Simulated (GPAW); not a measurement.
The system is HfGe.

```
Hf Ge
1.0
     3.93351    0.00000    0.00000
    -1.96675    3.40652    0.00000
     0.00000    0.00000    3.50962
Hf Ge
1 1
Direct
  0.00000 0.00000 0.50000
  0.33333 0.66667 0.50000
```

The cell was built by a generator and needn't be a form met in nature.

Program: GPAW 26.7.0. Alike in all runs: task single point; potentials or basis the program's PAW data sets (release 1.2.1) made for this functional, pw; no spin polarisation; cell as given; k mesh 8 × 8 × 8; cutoff (eV) 600; smearing fermi-dirac 0.05 eV.

Order these runs on this cell by their pressure, lowest first.
A. level LDA+U; U Hf d U = 3 eV
B. level LDA+U; U Hf d U = 2 eV
C. level LDA+U; U Hf d U = 6 eV
D. level LDA
E. level LDA+U; U Hf d U = 1 eV

D (31.1 GPa), E (32.7 GPa), B (34.3 GPa), A (36.1 GPa), C (40.9 GPa).

Caveats: the pressure on the cell as given is tens of GPa; U without spin polarisation on a metal has little footing (some runs); the U is typed as a test and isn't derived for this compound (some runs).

Wall-clock times with 2 atoms in the input: LDA single point, 25 s; LDA+U single point (4 runs), 24 to 31 s each. They ran on one thread of Arm Neoverse V1. This isn't a like-for-like benchmark. The hosts were shared, so the times are rough.
